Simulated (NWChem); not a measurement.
|  | SMILES | formula | geometry optimised at |
|---|---|---|---|
| A | O1COCOC1 | C3H6O3 | PBE0/def2-SVP |
| B | B | BH3 | PBE0/def2-SVP |
| C | C[SiH2]C | C2H8Si | PBE0/def2-SVP |
| D | ICI | CH2I2 | PBE0/def2-SVP |

### Question
Rank by dipole moment, lowest first, as NWChem gives it at Hartree-Fock/def2-TZVPD; def2 core potentials past Kr. Flexible species stand in one conformer each, which need not be the lowest.

### Answer
B (0.00 D), C (0.73 D), D (1.32 D), A (2.19 D)
